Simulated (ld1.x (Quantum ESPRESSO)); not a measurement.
**Potentials for Gd that differ in a few settings**

Aim: generate and test one potential in full, then change a few of its settings and see what happens to hardness, ghosts and transferability.

The numbers are computed with ld1.x (Quantum ESPRESSO) 7.5 (PBE, scalar-relativistic, spin-unpolarised reference atom).

2 further runs of the same task are left out: 2 that didn't finish.

### 1 Settings

Typed settings, in words:

* element: gadolinium (Gd, Z = 64)
* type: PAW
* frozen core: [Kr] 4d10 4f7
* valence charge: 11
* reference configuration: 5s2 5p6 5d1.5 6s1.5 6p0
* partial waves: 5s (bound): rcut 1.95, rcutus 2.30 bohr; 6s (bound): rcut 1.95, rcutus 2.30 bohr; 5p (bound): rcut 2.35, rcutus 3.74 bohr; 6p (bound, empty): rcut 2.35, rcutus 3.74 bohr; 5d (bound): rcut 3.05, rcutus 3.45 bohr; 5d channel at 1.9 Ry: rcut 3.05, rcutus 3.45 bohr
* local potential: all-electron potential smoothed inside 2.00 bohr (lloc = -2)
* core correction: Bessel-smoothed model core inside 1.45 bohr
* augmentation charge: GAUSS, radius 2.05 bohr

The nodes and maxima of the atom's own shells, from an earlier all-electron run, set the scale for the radii.

All-electron outer shells of the reference configuration (PBE, scalar-relativistic, ld1.x):

| shell | level (eV) | outermost node (bohr) | outermost maximum (bohr) |
| --- | --- | --- | --- |
| 4d | -146.95 | 0.27 | 0.56 |
| 5s | -48.96 | 0.65 | 1.20 |
| 5p | -26.54 | 0.70 | 1.35 |
| 4f | -7.93 | – | 0.56 |
| 6s | -3.88 | 1.61 | 3.42 |
| 5d | -2.10 | 0.79 | 2.00 |
| 6p | -1.22 | 1.94 | 4.73 |

### 2 The first potential

Gd.in

```
 &input
   title='Gd', zed=64., rel=1, dft='PBE', iswitch=3,
   config='[Xe] 4f7 5d1.5 6s1.5 6p0',
   nld=3, rlderiv=4.05, eminld=-6.0, emaxld=5.0, deld=0.02
 /
 &inputp
   pseudotype=3, lpaw=.true., tm=.true., lloc=-2, rcloc=2.00,
   nlcc=.true., new_core_ps=.true., rcore=1.45,
   which_augfun='GAUSS', rmatch_augfun=2.05,
   file_pseudopw='Gd.UPF', file_wfcaegen='ae.wfc', file_wfcncgen='nc.wfc', file_beta='beta', file_chi='chi', file_wfcusgen='us.wfc'
 /
6
5S  1  0   2.00   0.00  1.95  2.30  0.0
6S  2  0   1.50   0.00  1.95  2.30  0.0
5P  2  1   6.00   0.00  2.35  3.74  0.0
6P  3  1   0.00   0.00  2.35  3.74  0.0
5D  3  2   1.50   0.00  3.05  3.45  0.0
5D  3  2   0.00   1.90  3.05  3.45  0.0
 &test
   configts(1)='5s2 5p6 5d1.5 6s1.5 6p0'
 /
```

Started as:

```sh
ld1.x < Gd.in > Gd.out
```

The output, Gd.out (without the banner and most projector matrices):

```text
     Program LD1 v.7.5
     --------------------------- All-electron run ----------------------------

     Gd
     scalar relativistic calculation

     atomic number is 64.00
     dft =PBE   lsd =0 sic =0 latt =0  beta=0.20 tr2=1.0E-14
     Exchange-correlation= PBE
                           (   1   4   3   4   0   0   0)
     mesh =1263 r(mesh) = 101.10069 a.u. xmin = -7.00 dx = 0.01250
     1 Ry =  13.60569312 eV, c = 137.03599908

     n l     nl                  e(Ry)          e(Ha)          e(eV)
     1 0     1S 1( 2.00)     -3682.5926     -1841.2963    -50104.2248
     2 0     2S 1( 2.00)      -607.9957      -303.9979     -8272.2033
     2 1     2P 1( 6.00)      -541.0066      -270.5033     -7360.7699
     3 0     3S 1( 2.00)      -134.7457       -67.3729     -1833.3089
     3 1     3P 1( 6.00)      -113.9967       -56.9983     -1551.0041
     4 0     4S 1( 2.00)       -27.0975       -13.5487      -368.6799
     4 1     4P 1( 6.00)       -20.2586       -10.1293      -275.6318
     3 2     3D 1(10.00)       -86.6215       -43.3107     -1178.5450
     5 0     5S 1( 2.00)        -3.5984        -1.7992       -48.9586
     5 1     5P 1( 6.00)        -1.9507        -0.9753       -26.5402
     4 2     4D 1(10.00)       -10.8007        -5.4003      -146.9504
     4 3     4F 1( 7.00)        -0.5827        -0.2914        -7.9286
     5 2     5D 1( 1.50)        -0.1543        -0.0772        -2.0996
     6 0     6S 1( 1.50)        -0.2851        -0.1425        -3.8786
     6 1     6P 1( 0.00)        -0.0895        -0.0448        -1.2183

     final scf error:  4.1E-15 reached in  36 iterations

     Etot =  -22542.185592 Ry,  -11271.092796 Ha, -306702.059491 eV

     Ekin =   24207.881452 Ry,   12103.940726 Ha,  329365.006192 eV
     Encl =  -54993.492500 Ry,  -27496.746250 Ha, -748224.582717 eV
     Eh   =    8740.522741 Ry,    4370.261370 Ha,  118920.870144 eV
     Exc  =    -497.097285 Ry,    -248.548642 Ha,   -6763.353109 eV

     normalization and overlap integrals

     s(1S/1S) =  1.000000  <r> =   0.0219  <r2> =    0.0007  r(max) =   0.0140
     s(2S/2S) =  1.000000  <r> =   0.0933  <r2> =    0.0103  r(max) =   0.0794
     s(2P/2P) =  1.000000  <r> =   0.0824  <r2> =    0.0083  r(max) =   0.0642
     s(3S/3S) =  1.000000  <r> =   0.2444  <r2> =    0.0682  r(max) =   0.2239
     s(3P/3P) =  1.000000  <r> =   0.2430  <r2> =    0.0684  r(max) =   0.2212
     s(4S/4S) =  1.000000  <r> =   0.5528  <r2> =    0.3448  r(max) =   0.5174
     s(4P/4P) =  1.000000  <r> =   0.5851  <r2> =    0.3893  r(max) =   0.5372
     s(3D/3D) =  1.000000  <r> =   0.2212  <r2> =    0.0575  r(max) =   0.1811
     s(5S/5S) =  1.000000  <r> =   1.3340  <r2> =    2.0021  r(max) =   1.1956
     s(5P/5P) =  1.000000  <r> =   1.5654  <r2> =    2.7873  r(max) =   1.3547
     s(4D/4D) =  1.000000  <r> =   0.6358  <r2> =    0.4689  r(max) =   0.5577
     s(4F/4F) =  1.000000  <r> =   0.8680  <r2> =    0.9972  r(max) =   0.5647
     s(5D/5D) =  1.000000  <r> =   2.9701  <r2> =   11.0944  r(max) =   1.9959
     s(6S/6S) =  1.000000  <r> =   4.0661  <r2> =   18.8441  r(max) =   3.4165
     s(6P/6P) =  1.000000  <r> =   5.8464  <r2> =   39.6102  r(max) =   4.7285

     ------------------------ End of All-electron run ------------------------

     --------------------- Generating PAW atomic setup --------------------

      Generating local potential from pseudized AE potential:
      Matching radius rcloc =   2.0000
      Enforcing V''(0)=0 (lloc=-2)

      Local pseudo, rcloc= 1.996 Estimated cut-off energy=     8.05 Ry

      Computing core charge for nlcc:

       r > 1.46 : true rho core
      Core charge pseudized with two Bessel functions
      Integrated core pseudo-charge :   7.60
      Wfc-us  5S rcutus= 2.319  Estimated cut-off energy=    10.48 Ry
      Wfc-us  6S rcutus= 2.319  Estimated cut-off energy=    21.27 Ry
      Wfc-us  5P rcutus= 3.729  Estimated cut-off energy=     6.56 Ry
      Wfc-us  6P rcutus= 3.729  Estimated cut-off energy=     5.11 Ry
      Wfc-us  5D rcutus= 3.459  Estimated cut-off energy=     9.63 Ry
      Wfc-us  5D rcutus= 3.459  Estimated cut-off energy=     9.53 Ry

     Required augmentation: GAUSS   radius:    2.050000
     Message from routine us2paw:
     GAUSS augmentation functions are ususally harder than BESSEL; use BESSEL instead unless you have discontinuity in local potential

     Estimated PAW energy = -556.654517 Ryd

     The PAW screened D coefficients
     1.34096     1.39884     0.00000     0.00000     0.00000     0.00000
     1.39884     0.59880     0.00000     0.00000     0.00000     0.00000
     0.00000     0.00000    -1.70718    -0.17924     0.00000     0.00000
     0.00000     0.00000    -0.17924     0.08402     0.00000     0.00000
     0.00000     0.00000     0.00000     0.00000    -0.11317     0.03530
     0.00000     0.00000     0.00000     0.00000     0.03530     0.28355

     The PAW descreened D coefficients (US)
     1.47572     0.10700     0.00000     0.00000     0.00000     0.00000
     0.10700    -0.35856     0.00000     0.00000     0.00000     0.00000
     0.00000     0.00000     5.58967     1.13822     0.00000     0.00000
     0.00000     0.00000     1.13822     0.02593     0.00000     0.00000
     0.00000     0.00000     0.00000     0.00000     2.00736     1.87613
     0.00000     0.00000     0.00000     0.00000     1.87613     1.17797

     ------------------- End of pseudopotential generation -------------------

     [... the all-electron block is printed once more ...]


     Computing logarithmic derivative in   4.04462

       Warning: n=3, l=1 expected 1 nodes, found 0
       Setting wfc to zero for this iteration
       (This warning will only be printed once per wavefunction)

       Zero norm: self consistency problem; state:  5 (l=  1, j=0.0)
     Computing logarithmic derivative in   4.04462
     Computing the partial wave expansion
     R is outside the sphere for l=    0 j= 0.00
     R is outside the sphere for l=    0 j= 0.00
     R is outside the sphere for l=    1 j= 0.00
     R is outside the sphere for l=    1 j= 0.00
     R is outside the sphere for l=    2 j= 0.00
     R is outside the sphere for l=    2 j= 0.00

     ---------------------- Testing the pseudopotential ----------------------

     Gd
     scalar relativistic calculation

     atomic number is 64.00   valence charge is 11.00
     dft = SLA  PW   PBX  PBC   lsd =0 sic =0 latt =0  beta=0.20 tr2=1.0E-14
     mesh =1263 r(mesh) = 101.10069 xmin = -7.00 dx = 0.01250

     n l     nl             e AE (Ry)        e PS (Ry)    De AE-PS (Ry)
     1 0     5S   1( 2.00)       -3.59839       -3.59836       -0.00003
     2 1     5P   1( 6.00)       -1.95067       -1.95065       -0.00002
     3 2     5D   1( 1.50)       -0.15432       -0.15431       -0.00001
     2 0     6S   1( 1.50)       -0.28507       -0.28507       -0.00000
     3 1     6P   1( 0.00)       -0.08954       -0.08954        0.00000

     eps = 1.8E-15  iter =  6

     Etot =  -22542.185592 Ry,  -11271.092796 Ha, -306702.059491 eV
     Etotps =  -556.654515 Ry,    -278.327257 Ha,   -7573.670503 eV

     Ekin =     142.365965 Ry,      71.182983 Ha,    1936.987637 eV
     Encl =    -258.709527 Ry,    -129.354763 Ha,   -3519.922429 eV
     Ehrt =      56.786424 Ry,      28.393212 Ha,     772.618655 eV
     Ecxc =    -497.097377 Ry,    -248.548689 Ha,   -6763.354365 eV
     (Ecc =     -11.387603 Ry,      -5.693801 Ha,    -154.936227 eV)

     ---------------------- End of pseudopotential test ----------------------
```

It took 2.9 s on 1 thread, shared host. This counts the later configuration tests of the new file too.

All-electron and pseudo partial waves u(r) = r·R(r), from the program's wave files:

```
r (bohr)    6p AE   6p PS
   0.187  -0.0689  0.0010
   0.374   0.0820  0.0041
   0.561   0.0758  0.0094
   0.748  -0.0388  0.0170
   0.935  -0.1346  0.0273
   1.122  -0.1776  0.0403
   1.309  -0.1739  0.0564
   1.496  -0.1383  0.0755
   1.683  -0.0845  0.0978
   1.870  -0.0225  0.1229
   2.057   0.0414  0.1508
   2.244   0.1032  0.1808
   2.431   0.1608  0.2125
   2.618   0.2130  0.2450
   2.805   0.2596  0.2776
   2.992   0.3005  0.3094
   3.179   0.3358  0.3394
   3.366   0.3659  0.3669
   3.553   0.3909  0.3910
   3.740   0.4111  0.4111
   3.927   0.4270  0.4270
   4.114   0.4387  0.4387
   4.301   0.4467  0.4467
   4.488   0.4514  0.4514
   4.675   0.4531  0.4531
   4.862   0.4522  0.4522
```

### 3 Transferability test

Gd.test.in

```
 &input
   title='Gd', zed=64., rel=1, dft='PBE', iswitch=2,
   config='[Xe] 4f7 5d1.5 6s1.5 6p0'
 /
 &test
   file_pseudo='Gd.UPF', nconf=8,
   configts(1)='5s2 5p6 5d1.5 6s1.5 6p0',
   configts(2)='5s2 5p6 5d1 6s2 6p0',
   configts(3)='5s2 5p6 5d1 6s1 6p0',
   configts(4)='5s2 5p6 5d1 6s0 6p0',
   configts(5)='5s2 5p6 5d0 6s0 6p0',
   configts(6)='5s2 5p6 5d2 6s1 6p0',
   configts(7)='5s2 5p5 5d1 6s2 6p0',
   configts(8)='5s1 5p6 5d1 6s2 6p0'
 /
```

Started as:

```sh
ld1.x < Gd.test.in > Gd.test.out
```

Gd.test.out, the pseudopotential blocks, each with the warnings that came before it:

```text
     Warning: n=3, l=1 expected 1 nodes, found 0
     ---------------------- Testing the pseudopotential ----------------------

     Gd
     scalar relativistic calculation

     atomic number is 64.00   valence charge is 11.00
     dft =SLA  PW   PBX  PBC   lsd =0 sic =0 latt =0  beta=0.20 tr2=1.0E-14
     mesh =1263 r(mesh) = 101.10069 xmin = -7.00 dx = 0.01250

     n l     nl             e AE (Ry)        e PS (Ry)    De AE-PS (Ry)
     1 0     5S   1( 2.00)       -3.59839       -3.59836       -0.00003
     2 1     5P   1( 6.00)       -1.95067       -1.95065       -0.00002
     3 2     5D   1( 1.50)       -0.15432       -0.15431       -0.00001
     2 0     6S   1( 1.50)       -0.28507       -0.28507       -0.00000
     3 1     6P   1( 0.00)       -0.08954       -0.08954        0.00000

     eps = 1.8E-15  iter =  6

     Etot =  -22542.185592 Ry,  -11271.092796 Ha, -306702.059491 eV
     Etotps =  -556.654515 Ry,    -278.327257 Ha,   -7573.670503 eV

     Ekin =     142.365965 Ry,      71.182983 Ha,    1936.987637 eV
     Encl =    -258.709527 Ry,    -129.354763 Ha,   -3519.922429 eV
     Ehrt =      56.786424 Ry,      28.393212 Ha,     772.618655 eV
     Ecxc =    -497.097377 Ry,    -248.548689 Ha,   -6763.354365 eV
     (Ecc =     -11.387603 Ry,      -5.693801 Ha,    -154.936227 eV)

     ---------------------- End of pseudopotential test ----------------------

     Warning: n=2, l=1 expected 0 nodes, found 1
     ---------------------- Testing the pseudopotential ----------------------

     Gd
     [...]
     n l     nl             e AE (Ry)        e PS (Ry)    De AE-PS (Ry)
     1 0     5S   1( 2.00)       -3.65584       -3.65922        0.00338
     2 1     5P   1( 6.00)       -2.00387       -2.00699        0.00312
     3 2     5D   1( 1.00)       -0.18615       -0.18682        0.00066
     2 0     6S   1( 2.00)       -0.30324       -0.30347        0.00024
     3 1     6P   1( 0.00)       -0.09796       -0.09796        0.00000

     eps = 1.3E-15  iter = 14

     Etot =  -22542.247590 Ry,  -11271.123795 Ha, -306702.903008 eV
     Etotps =  -556.716497 Ry,    -278.358248 Ha,   -7574.513812 eV
     dEtot_ae =      -0.061997 Ry
     dEtot_ps =      -0.061982 Ry,   Delta E=      -0.000015 Ry

     [...]
     ---------------------- End of pseudopotential test ----------------------

     ---------------------- Testing the pseudopotential ----------------------

     Gd
     [...]
     n l     nl             e AE (Ry)        e PS (Ry)    De AE-PS (Ry)
     1 0     5S   1( 2.00)       -4.12176       -4.12703        0.00527  !
     2 1     5P   1( 6.00)       -2.46922       -2.47257        0.00335
     3 2     5D   1( 1.00)       -0.61762       -0.61893        0.00131
     2 0     6S   1( 1.00)       -0.68174       -0.68149       -0.00024
     3 1     6P   1( 0.00)       -0.42135       -0.42135        0.00000

     eps = 5.4E-15  iter = 15

     Etot =  -22541.759205 Ry,  -11270.879602 Ha, -306696.258189 eV
     Etotps =  -556.227863 Ry,    -278.113931 Ha,   -7567.865608 eV
     dEtot_ae =       0.426388 Ry
     dEtot_ps =       0.426652 Ry,   Delta E=      -0.000264 Ry

     [...]
     ---------------------- End of pseudopotential test ----------------------

     ---------------------- Testing the pseudopotential ----------------------

     Gd
     [...]
     n l     nl             e AE (Ry)        e PS (Ry)    De AE-PS (Ry)
     1 0     5S   1( 2.00)       -4.66838       -4.68189        0.01350  !
     2 1     5P   1( 6.00)       -3.01217       -3.02097        0.00880  !
     3 2     5D   1( 1.00)       -1.11556       -1.12040        0.00484
     2 0     6S   1( 0.00)       -1.10492       -1.11142        0.00651  !
     3 1     6P   1( 0.00)       -0.78877       -0.78877        0.00000

     eps = 2.8E-15  iter = 13

     Etot =  -22540.869868 Ry,  -11270.434934 Ha, -306684.158152 eV
     Etotps =  -555.337666 Ry,    -277.668833 Ha,   -7555.753866 eV
     dEtot_ae =       1.315724 Ry
     dEtot_ps =       1.316849 Ry,   Delta E=      -0.001124 Ry

     [...]
     ---------------------- End of pseudopotential test ----------------------

     ---------------------- Testing the pseudopotential ----------------------

     Gd
     [...]
     n l     nl             e AE (Ry)        e PS (Ry)    De AE-PS (Ry)
     1 0     5S   1( 2.00)       -5.48891       -5.53138        0.04247  !
     2 1     5P   1( 6.00)       -3.81042       -3.84131        0.03089  !
     3 2     5D   1( 0.00)       -1.81445       -1.83410        0.01965  !
     2 0     6S   1( 0.00)       -1.65594       -1.69762        0.04168  !
     3 1     6P   1( 0.00)       -1.26012       -1.16550       -0.09462  !

     eps = 1.0E-15  iter =  9

     Etot =  -22539.411998 Ry,  -11269.705999 Ha, -306664.322822 eV
     Etotps =  -553.867975 Ry,    -276.933988 Ha,   -7535.757703 eV
     dEtot_ae =       2.773594 Ry
     dEtot_ps =       2.786539 Ry,   Delta E=      -0.012945 Ry

     [...]
     ---------------------- End of pseudopotential test ----------------------

     ---------------------- Testing the pseudopotential ----------------------

     Gd
     [...]
     n l     nl             e AE (Ry)        e PS (Ry)    De AE-PS (Ry)
     1 0     5S   1( 2.00)       -3.54990       -3.54761       -0.00229
     2 1     5P   1( 6.00)       -1.90575       -1.90358       -0.00217
     3 2     5D   1( 2.00)       -0.12845       -0.12821       -0.00025
     2 0     6S   1( 1.00)       -0.27008       -0.27002       -0.00006
     3 1     6P   1( 0.00)       -0.08324       -0.08324        0.00000

     eps = 9.3E-15  iter = 16

     Etot =  -22542.117467 Ry,  -11271.058733 Ha, -306701.132597 eV
     Etotps =  -556.586253 Ry,    -278.293126 Ha,   -7572.741754 eV
     dEtot_ae =       0.068125 Ry
     dEtot_ps =       0.068262 Ry,   Delta E=      -0.000136 Ry

     [...]
     ---------------------- End of pseudopotential test ----------------------

     Warning: n=1, l=0 expected 0 nodes, found 1
     ---------------------- Testing the pseudopotential ----------------------

     Gd
     [...]
     n l     nl             e AE (Ry)        e PS (Ry)    De AE-PS (Ry)
     1 0     5S   1( 2.00)       -4.45981       -4.49990        0.04009  !
     2 1     5P   1( 5.00)       -2.77210       -2.79630        0.02420  !
     3 2     5D   1( 1.00)       -0.81074       -0.82136        0.01062  !
     2 0     6S   1( 2.00)       -0.78470       -0.78555        0.00085
     3 1     6P   1( 0.00)       -0.48600       -0.48600        0.00000

     eps = 1.7E-15  iter = 17

     Etot =  -22539.873540 Ry,  -11269.936770 Ha, -306670.602412 eV
     Etotps =  -554.326086 Ry,    -277.163043 Ha,   -7541.990610 eV
     dEtot_ae =       2.312053 Ry
     dEtot_ps =       2.328429 Ry,   Delta E=      -0.016376 Ry

     [...]
     ---------------------- End of pseudopotential test ----------------------
```

1 test gave no usable energy difference (5s1 5p6 5d1 6s2 6p0); the test run stopped with "negative rho".

Energies count from the reference configuration 5s2 5p6 5d1.5 6s1.5 6p0; the error is all-electron less pseudo. A star marks tests that logged a warning.

| valence configuration | charge | ΔE all-electron (eV) | error AE − PS (meV) |
| --- | --- | --- | --- |
| 5s2 5p6 5d1 6s2 6p0 * | 0 | -0.844 | -0.2 |
| 5s2 5p6 5d1 6s1 6p0 | +1 | 5.801 | -3.6 |
| 5s2 5p6 5d1 6s0 6p0 | +2 | 17.901 | -15 |
| 5s2 5p6 5d0 6s0 6p0 | +3 | 37.737 | -176 |
| 5s2 5p6 5d2 6s1 6p0 | 0 | 0.927 | -1.9 |
| 5s2 5p5 5d1 6s2 6p0 * | +1 | 31.457 | -223 |

### 4 Logarithmic derivatives

Taken from the files of the generation run. The phase is arctan(r·u′/u) with u = r·R, unwrapped, with energies in Ry. A pole is an energy at which the radial function vanishes at the test radius. The pseudo phase is shifted by a multiple of π to meet the all-electron one at the reference energy. Levels narrower than the energy grid can be missing from the poles. Left out: s, where the overlap operator is not positive , so their phases aren't trusted. The last column is the largest difference on the grid between −1 and +1 Ry.

| channel | radius (bohr) | reference (Ry) | poles AE | poles PS | window around the reference with phases within 0.05 rad (Ry) | largest difference near zero (rad) |
| --- | --- | --- | --- | --- | --- | --- |
| p | 4.04 | -0.09 | -1.94, 1.16 | -1.94, 1.09, 4.50 | below 1.8 | 0.009 |
| d | 4.04 | -0.15 | 0.05, 2.54 | 0.05, 2.53 | below 3.8 | 0.007 |

Phases (rad) along the scan:

```
E (Ry)    p AE    p PS    d AE    d PS
 -6.00   1.467   1.467   1.469   1.469
 -5.48   1.462   1.462   1.464   1.464
 -4.96   1.456   1.455   1.459   1.459
 -4.44   1.448   1.448   1.452   1.452
 -3.92   1.440   1.439   1.445   1.445
 -3.40   1.429   1.428   1.435   1.435
 -2.88   1.414   1.413   1.423   1.423
 -2.36   1.391   1.390   1.407   1.407
 -1.84  -1.740  -1.740   1.384   1.384
 -1.32  -1.807  -1.807   1.346   1.346
 -0.80  -1.898  -1.899   1.264   1.264
 -0.28  -2.204  -2.205   0.531   0.529
  0.24  -4.043  -4.049  -1.723  -1.725
  0.76  -4.600  -4.609  -2.116  -2.123
  1.28  -4.738  -4.755  -4.031  -4.038
  1.80  -4.837  -4.883  -4.552  -4.552
  2.32  -5.002  -5.277  -4.679  -4.679
  2.84  -6.026  -7.377  -4.753  -4.756
  3.36  -7.537  -7.707  -4.830  -4.840
  3.88  -7.728  -7.796  -4.982  -5.050
  4.40  -7.801  -7.846  -6.109  -7.016
  4.92  -7.845  -7.886  -7.571  -7.666
```

### 5 Cutoff and ghost test in a Bessel basis

This step uses the generator's waves and projectors in a separate script. Basis: spherical Bessel functions vanishing at 20 bohr, q² up to the cutoff; potential fixed at the reference.

No cutoffs are read. The overlap operator is not positive in s (lowest eigenvalue -0.009), so the test is not defined there. The ghost test is not conclusive.

(Continued in part 2 of 2.)
